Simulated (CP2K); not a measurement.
# CH6NPSi (SMILES C1NP[SiH2]1): PM3

Aim: the vertical ionisation energy of CH6NPSi at PM3, from 2 runs. 

Program for the calculation: CP2K 2026.2.

1 further run of the same task is left out (set aside as unsound or not needed). Runs told in other sessions of the task aren't counted.

### 1 The system as given

CH6NPSi has 10 atoms, charge 0, and is taken as a singlet. SMILES: `C1NP[SiH2]1`. Geometry: relaxed at PBE0-D4/def2-TZVP.

Bond lengths: C1–N2 1.466 Å, N2–P3 1.737 Å, C1–Si4 1.900 Å, P3–Si4 2.263 Å, C1–H5 1.094 Å, C1–H6 1.100 Å, N2–H7 1.012 Å, P3–H8 1.446 Å, Si4–H9 1.486 Å, Si4–H10 1.487 Å. Some angles: C1–N2–P3 108.8°, N2–C1–Si4 91.6°, N2–P3–Si4 73.5°, C1–Si4–P3 77.1°, C1–N2–H7 117.6°, P3–N2–H7 119.0°, N2–C1–H5 113.0°, N2–C1–H6 113.4°, Si4–C1–H5 118.7°, Si4–C1–H6 110.6°.

### 2 The energy at PM3

gas.inp reads:

```
&GLOBAL
   PROJECT_NAME gas
   RUN_TYPE ENERGY
   PRINT_LEVEL MEDIUM
&END GLOBAL
&FORCE_EVAL
   METHOD QUICKSTEP
   &DFT
      CHARGE 0
      MULTIPLICITY 1
      &QS
         METHOD PM3
         EPS_DEFAULT 1.0E-10
         &SE
            &COULOMB
               CUTOFF [angstrom] 50
               RC_RANGE [angstrom] 0
            &END COULOMB
            &EXCHANGE
               CUTOFF [angstrom] 50
               RC_RANGE [angstrom] 0
            &END EXCHANGE
         &END SE
      &END QS
      &POISSON
         PERIODIC NONE
         POISSON_SOLVER ANALYTIC
      &END POISSON
      &SCF
         SCF_GUESS ATOMIC
         EPS_SCF 1.0E-07
         MAX_SCF 150
         ADDED_MOS 2
         &DIAGONALIZATION
            ALGORITHM STANDARD
         &END DIAGONALIZATION
         &MIXING
            METHOD DIRECT_P_MIXING
            ALPHA 0.4
         &END MIXING
      &END SCF
      &PRINT
         &MOMENTS
            PERIODIC F
            REFERENCE COM
            MAX_MOMENT 1
         &END MOMENTS
         &MO ON
            ENERGIES T
            OCCUPATION_NUMBERS T
            NDIGITS 6
            &EACH
               QS_SCF 0
            &END EACH
            ADD_LAST NUMERIC
         &END MO
         &HIRSHFELD OFF
         &END HIRSHFELD
      &END PRINT
   &END DFT
   &SUBSYS
      &CELL
         ABC [angstrom] 13 13.6 13.5
         PERIODIC NONE
      &END CELL
      &COORD
         C     -0.518900     0.753700    -0.280300
         N      0.388700     0.867200     0.865200
         P      0.973900    -0.716000     1.275900
         Si     0.382300    -0.797300    -0.907400
         H     -0.525900     1.647300    -0.910700
         H     -1.554200     0.512400     0.003600
         H      0.126500     1.500500     1.609100
         H     -0.253100    -1.393600     1.631500
         H      1.493100    -0.499900    -1.848100
         H     -0.429200    -1.925500    -1.435800
      &END COORD
      &TOPOLOGY
         &CENTER_COORDINATES
         &END CENTER_COORDINATES
      &END TOPOLOGY
   &END SUBSYS
&END FORCE_EVAL
```

Command:

```sh
OMP_NUM_THREADS=1 cp2k.psmp -i gas.inp > gas.out 2>&1
```

Log:

```text
CP2K| version string:                                       CP2K version 2026.2
 CP2K| Input file name                                                   gas.inp

 GLOBAL| Basis set file name                                           BASIS_SET
 GLOBAL| Potential file name                                           POTENTIAL
 GLOBAL| Coordinate file name                                      __STD_INPUT__
 GLOBAL| Method name                                                        CP2K
 GLOBAL| Project name                                                        gas
 GLOBAL| Run type                                                         ENERGY
 GLOBAL| FFT library                                                       FFTW3
 GLOBAL| Diagonalization library                                       ScaLAPACK
 GLOBAL| Global print level                                               MEDIUM
 GLOBAL| Total number of message passing processes                             1
 GLOBAL| Number of threads for this process                                    1
 GLOBAL| CPU model name                                 Intel(R) Xeon(R) 6975P-C

 CELL| Volume [angstrom^3]:                                          2386.800000
 CELL| Vector a [angstrom]:      13.000     0.000     0.000   |a| =    13.000000
 CELL| Vector b [angstrom]:       0.000    13.600     0.000   |b| =    13.600000
 CELL| Vector c [angstrom]:       0.000     0.000    13.500   |c| =    13.500000
 CELL| Angle (b,c), alpha [degree]:                                    90.000000
 CELL| Angle (a,c), beta  [degree]:                                    90.000000
 CELL| Angle (a,b), gamma [degree]:                                    90.000000
 CELL| Numerically orthorhombic:                                             YES
 CELL| Periodicity                                                          NONE

 GENERATE|  Preliminary Number of Bonds generated:                             0
 GENERATE|  Achieved consistency in connectivity generation.

                                   2008 - 2015

 SEMIEMPIRICAL|                             Coulomb Integral cutoff/taper values
 SEMIEMPIRICAL| Cutoff [a.u.]                                             94.486
 SEMIEMPIRICAL| Taper  [a.u.]                                             94.486
 SEMIEMPIRICAL| Range  [a.u.]                                              0.000

 SEMIEMPIRICAL|                            Exchange Integral cutoff/taper values
 SEMIEMPIRICAL| Cutoff [a.u.]                                             94.486
 SEMIEMPIRICAL| Taper  [a.u.]                                             94.486
 SEMIEMPIRICAL| Range  [a.u.]                                              0.000

 ATOMIC KIND INFORMATION

  1. Atomic kind: C                                     Number of atoms:       1

     Orbital Basis Set                                             Carbon_STO-6G

       Number of orbital shell sets:                                           2
       Number of orbital shells:                                               2
       Number of primitive Cartesian functions:                               12
       Number of Cartesian basis functions:                                    4
       Number of spherical basis functions:                                    4
       Norm type:                                                              2

     AE Potential information for                                         Carbon
       Gaussian exponent of the core charge distribution:               3.373250
       Electronic configuration (s p d ...):                       2   2   0   0

  2. Atomic kind: N                                     Number of atoms:       1

     Orbital Basis Set                                           Nitrogen_STO-6G

       Number of orbital shell sets:                                           2
       Number of orbital shells:                                               2
       Number of primitive Cartesian functions:                               12
       Number of Cartesian basis functions:                                    4
       Number of spherical basis functions:                                    4
       Norm type:                                                              2

     AE Potential information for                                       Nitrogen
       Gaussian exponent of the core charge distribution:               3.555556
       Electronic configuration (s p d ...):                       2   3   0   0

  3. Atomic kind: P                                     Number of atoms:       1

     Orbital Basis Set                                         Phosphorus_STO-6G

       Number of orbital shell sets:                                           2
       Number of orbital shells:                                               2
       Number of primitive Cartesian functions:                               12
       Number of Cartesian basis functions:                                    4
       Number of spherical basis functions:                                    4
       Norm type:                                                              2

     AE Potential information for                                     Phosphorus
       Gaussian exponent of the core charge distribution:               1.779993
       Electronic configuration (s p d ...):                       2   3   0   0

  4. Atomic kind: Si                                    Number of atoms:       1

     Orbital Basis Set                                            Silicon_STO-6G

       Number of orbital shell sets:                                           2
       Number of orbital shells:                                               2
       Number of primitive Cartesian functions:                               12
       Number of Cartesian basis functions:                                    4
       Number of spherical basis functions:                                    4
       Norm type:                                                              2

     AE Potential information for                                        Silicon
       Gaussian exponent of the core charge distribution:               1.623245
       Electronic configuration (s p d ...):                       2   2   0   0

  5. Atomic kind: H                                     Number of atoms:       6

     Orbital Basis Set                                           Hydrogen_STO-6G

       Number of orbital shell sets:                                           1
       Number of orbital shells:                                               1
       Number of primitive Cartesian functions:                                6
       Number of Cartesian basis functions:                                    1
       Number of spherical basis functions:                                    1
       Norm type:                                                              2

     AE Potential information for                                       Hydrogen
       Gaussian exponent of the core charge distribution:              12.500000
       Electronic configuration (s p d ...):                       1   0   0   0

 MOLECULE KIND INFORMATION

 All atoms are their own molecule, skipping detailed information

 TOTAL NUMBERS AND MAXIMUM NUMBERS

  Total number of            - Atomic kinds:                                   5
                             - Atoms:                                         10
                             - Shell sets:                                    14
                             - Shells:                                        14
                             - Primitive Cartesian functions:                 84
                             - Cartesian basis functions:                     22
                             - Spherical basis functions:                     22

  Maximum angular momentum of the orbital basis functions:                     1

 MODULE QUICKSTEP: ATOMIC COORDINATES IN ANGSTROM

   Atom Kind Element         X             Y             Z       Z(eff)     Mass
      1    1 C     6      6.011650      7.692800      6.578000   4.0000  12.0107
      2    2 N     7      6.919250      7.806300      7.723500   5.0000  14.0067
      3    3 P    15      7.504450      6.223100      8.134200   5.0000  30.9738
      4    4 Si   14      6.912850      6.141800      5.950900   4.0000  28.0855
      5    5 H     1      6.004650      8.586400      5.947600   1.0000   1.0079
      6    5 H     1      4.976350      7.451500      6.861900   1.0000   1.0079
      7    5 H     1      6.657050      8.439600      8.467400   1.0000   1.0079
      8    5 H     1      6.277450      5.545500      8.489800   1.0000   1.0079
      9    5 H     1      8.023650      6.439200      5.010200   1.0000   1.0079
     10    5 H     1      6.101350      5.013600      5.422500   1.0000   1.0079

 SCF PARAMETERS         Density guess:                                    ATOMIC
                        --------------------------------------------------------
                        max_scf:                                             150
                        max_scf_history:                                       0
                        max_diis:                                              4
                        --------------------------------------------------------
                        eps_scf:                                        1.00E-07
                        eps_scf_history:                                0.00E+00
                        eps_diis:                                       1.00E-01
                        eps_eigval:                                     1.00E-05
                        --------------------------------------------------------
                        level_shift [a.u.]:                             0.000000
                        added MOs                                         2    0
                        --------------------------------------------------------
                        Mixing method:                           DIRECT_P_MIXING
                        --------------------------------------------------------
                        No outer SCF

 PW_GRID| Information for grid number                                          1
 PW_GRID| Cutoff [a.u.]                                                      1.0
 PW_GRID| spherical cutoff:                                                   NO
 PW_GRID|   Bounds   1             -6       5                Points:          12
 PW_GRID|   Bounds   2             -6       5                Points:          12
 PW_GRID|   Bounds   3             -6       5                Points:          12
 PW_GRID| Volume element (a.u.^3)   9.321         Volume (a.u.^3)     16106.9250
 PW_GRID| Grid span                                                    FULLSPACE

 POISSON| Solver                                                        ANALYTIC
 POISSON| Periodicity                                                       NONE

 Extrapolation method: initial_guess

 Number of electrons:                                                         24
 Number of occupied orbitals:                                                 12
 Number of molecular orbitals:                                                14

 Number of orbital functions:                                                 22
 Number of independent orbital functions:                                     22

 SCF WAVEFUNCTION OPTIMIZATION

  Step     Update method      Time    Convergence         Total energy    Change
  ------------------------------------------------------------------------------
     1 P_Mix/Diag. 0.40E+00    0.0     0.77678435       -15.3618115105 -1.54E+01
     2 P_Mix/Diag. 0.40E+00    0.0     0.46926794       -17.1386147931 -1.78E+00
     3 P_Mix/Diag. 0.40E+00    0.0     0.28627012       -18.4583168952 -1.32E+00
     4 P_Mix/Diag. 0.40E+00    0.0     0.17573372       -19.3441187192 -8.86E-01
     5 P_Mix/Diag. 0.40E+00    0.0     0.10810393       -19.9106260660 -5.67E-01
     6 P_Mix/Diag. 0.40E+00    0.0     0.06685491       -20.2637751250 -3.53E-01
     7 DIIS/Diag.  0.39E-02    0.0     0.06446977       -20.4808049071 -2.17E-01
     8 DIIS/Diag.  0.98E-03    0.0     0.00511411       -20.8163610018 -3.36E-01
     9 DIIS/Diag.  0.16E-02    0.0     0.00395340       -20.8162907977  7.02E-05
    10 DIIS/Diag.  0.27E-02    0.0     0.00452164       -20.8163242241 -3.34E-05
    11 DIIS/Diag.  0.43E-03    0.0     0.00152913       -20.8163741967 -5.00E-05
    12 DIIS/Diag.  0.10E-03    0.0     0.00045052       -20.8163774873 -3.29E-06
    13 DIIS/Diag.  0.68E-04    0.0     0.00026215       -20.8163777240 -2.37E-07
    14 DIIS/Diag.  0.25E-04    0.0     0.00012945       -20.8163778364 -1.12E-07
    15 DIIS/Diag.  0.54E-05    0.0     0.00002982       -20.8163778515 -1.51E-08
    16 DIIS/Diag.  0.17E-05    0.0     0.00001107       -20.8163778526 -1.10E-09
    17 DIIS/Diag.  0.10E-05    0.0     0.00000515       -20.8163778527 -1.32E-10
    18 DIIS/Diag.  0.41E-06    0.0     0.00000202       -20.8163778527 -2.52E-11
    19 DIIS/Diag.  0.15E-06    0.0     0.00000043       -20.8163778527 -3.78E-12
    20 DIIS/Diag.  0.97E-07    0.0     0.00000014       -20.8163778527 -4.12E-13
    21 DIIS/Diag.  0.96E-07    0.0     0.00000032       -20.8163778527 -8.88E-14
    22 DIIS/Diag.  0.65E-07    0.0     0.00000028       -20.8163778527 -1.56E-13
    23 DIIS/Diag.  0.64E-07    0.0     0.00000011       -20.8163778527  3.91E-14
    24 DIIS/Diag.  0.51E-07    0.0     0.00000006       -20.8163778527 -2.49E-14

  *** SCF run converged in    24 steps ***

  Core-core repulsion energy [eV]:                           1346.51397711967502
  Core Hamiltonian energy [eV]:                              -835.42642924577456
  Two-electron integral energy [eV]:                        -2155.05999225447840
  Electronic energy [eV]:                                   -1912.95642537301387

  Total energy [eV]:                                         -566.44244825333863

  Atomic reference energy [eV]:                               566.87503934142933
  Heat of formation [kcal/mol]:                                 9.97578826894678

 MO| EIGENVALUES AND OCCUPATION NUMBERS
 MO|
 MO|  Index      Eigenvalue [a.u.]        Eigenvalue [eV]             Occupation
 MO|      1              -1.228555             -33.430669               2.000000
 MO|      2              -0.890531             -24.232569               2.000000
 MO|      3              -0.772599             -21.023492               2.000000
 MO|      4              -0.610899             -16.623416               2.000000
 MO|      5              -0.561168             -15.270151               2.000000
 MO|      6              -0.546631             -14.874593               2.000000
 MO|      7              -0.505674             -13.760098               2.000000
 MO|      8              -0.431420             -11.739533               2.000000
 MO|      9              -0.404994             -11.020457               2.000000
 MO|     10              -0.388612             -10.574665               2.000000
 MO|     11              -0.333609              -9.077976               2.000000
 MO|     12              -0.318717              -8.672720               2.000000
 MO|     13              -0.044028              -1.198053               0.000000
 MO|     14               0.011544               0.314124               0.000000
 MO| Sum:                                                              24.000000
 MO| E(Fermi):           -0.318717 a.u.         -8.672720 eV
 MO| Band gap:            0.274689 a.u.          7.474667 eV

 POPULATION ANALYSIS

  # Atom   Element   Kind        Atomic population                    Net charge
       1      C         1                 4.260307                     -0.260307
       2      N         2                 5.210609                     -0.210609
       3      P         3                 4.740087                      0.259913
       4      Si        4                 3.613973                      0.386027
       5      H         5                 0.920206                      0.079794
       6      H         5                 0.947712                      0.052288
       7      H         5                 0.934292                      0.065708
       8      H         5                 1.145206                     -0.145206
       9      H         5                 1.109009                     -0.109009
      10      H         5                 1.118600                     -0.118600
 # Total charge                          24.000000                      0.000000

 SE_DIPOLE| Dipole type                                             non-periodic
 SE_DIPOLE| Moment [a.u.]           0.71652992       0.10539563       0.25470486
 SE_DIPOLE| Moment [Debye]          1.82123723       0.26788895       0.64739513
 SE_DIPOLE| Derivative [a.u.]       0.00000000       0.00000000       0.00000000

 ENERGY| Total FORCE_EVAL ( QS ) energy [hartree]            -20.816377852714769

 MEMORY| Estimated peak process memory [MiB]                                 202

 -------------------------------------------------------------------------------
 ----                             MULTIGRID INFO                            ----
 -------------------------------------------------------------------------------
 total grid count     :          2970              cutoff [a.u.]            1.00

 -------------------------------------------------------------------------------
 -                                                                             -
 -                                T I M I N G                                  -
 -                                                                             -
 -------------------------------------------------------------------------------
 SUBROUTINE                       CALLS  ASD         SELF TIME        TOTAL TIME
                                MAXIMUM       AVERAGE  MAXIMUM  AVERAGE  MAXIMUM
 CP2K                                 1  1.0    0.003    0.003    0.033    0.033
 qs_energies                          1  2.0    0.000    0.000    0.027    0.027
 scf_env_do_scf                       1  3.0    0.000    0.000    0.026    0.026
 scf_env_do_scf_inner_loop           24  4.0    0.001    0.001    0.025    0.025
 qs_scf_new_mos                      24  5.0    0.000    0.000    0.018    0.018
 calculate_dm_sparse                 24  6.0    0.000    0.000    0.010    0.010
 cp_dbcsr_plus_fm_fm_t               24  7.0    0.000    0.000    0.010    0.010
 dbcsr_multiply_generic              24  8.0    0.000    0.000    0.008    0.008
 qs_ks_update_qs_env                 24  5.0    0.000    0.000    0.005    0.005
 rebuild_ks_matrix                   24  6.0    0.000    0.000    0.005    0.005
 build_se_fock_matrix                24  7.0    0.000    0.000    0.005    0.005
 make_m2s                            48  9.0    0.000    0.000    0.004    0.004
 build_fock_matrix_coulomb           24  8.0    0.001    0.001    0.004    0.004
 dbcsr_complete_redistribute         72  8.3    0.001    0.001    0.003    0.003
 eigensolver_simple                  24  6.0    0.000    0.000    0.003    0.003
 -------------------------------------------------------------------------------

 -------------------------------------------------------------------------------
```

It took 0.87 s on 1 thread of Intel Xeon 6975P-C (Granite Rapids), shared host; peak memory 0.2 GiB.

(Continued in part 2 of 2.)
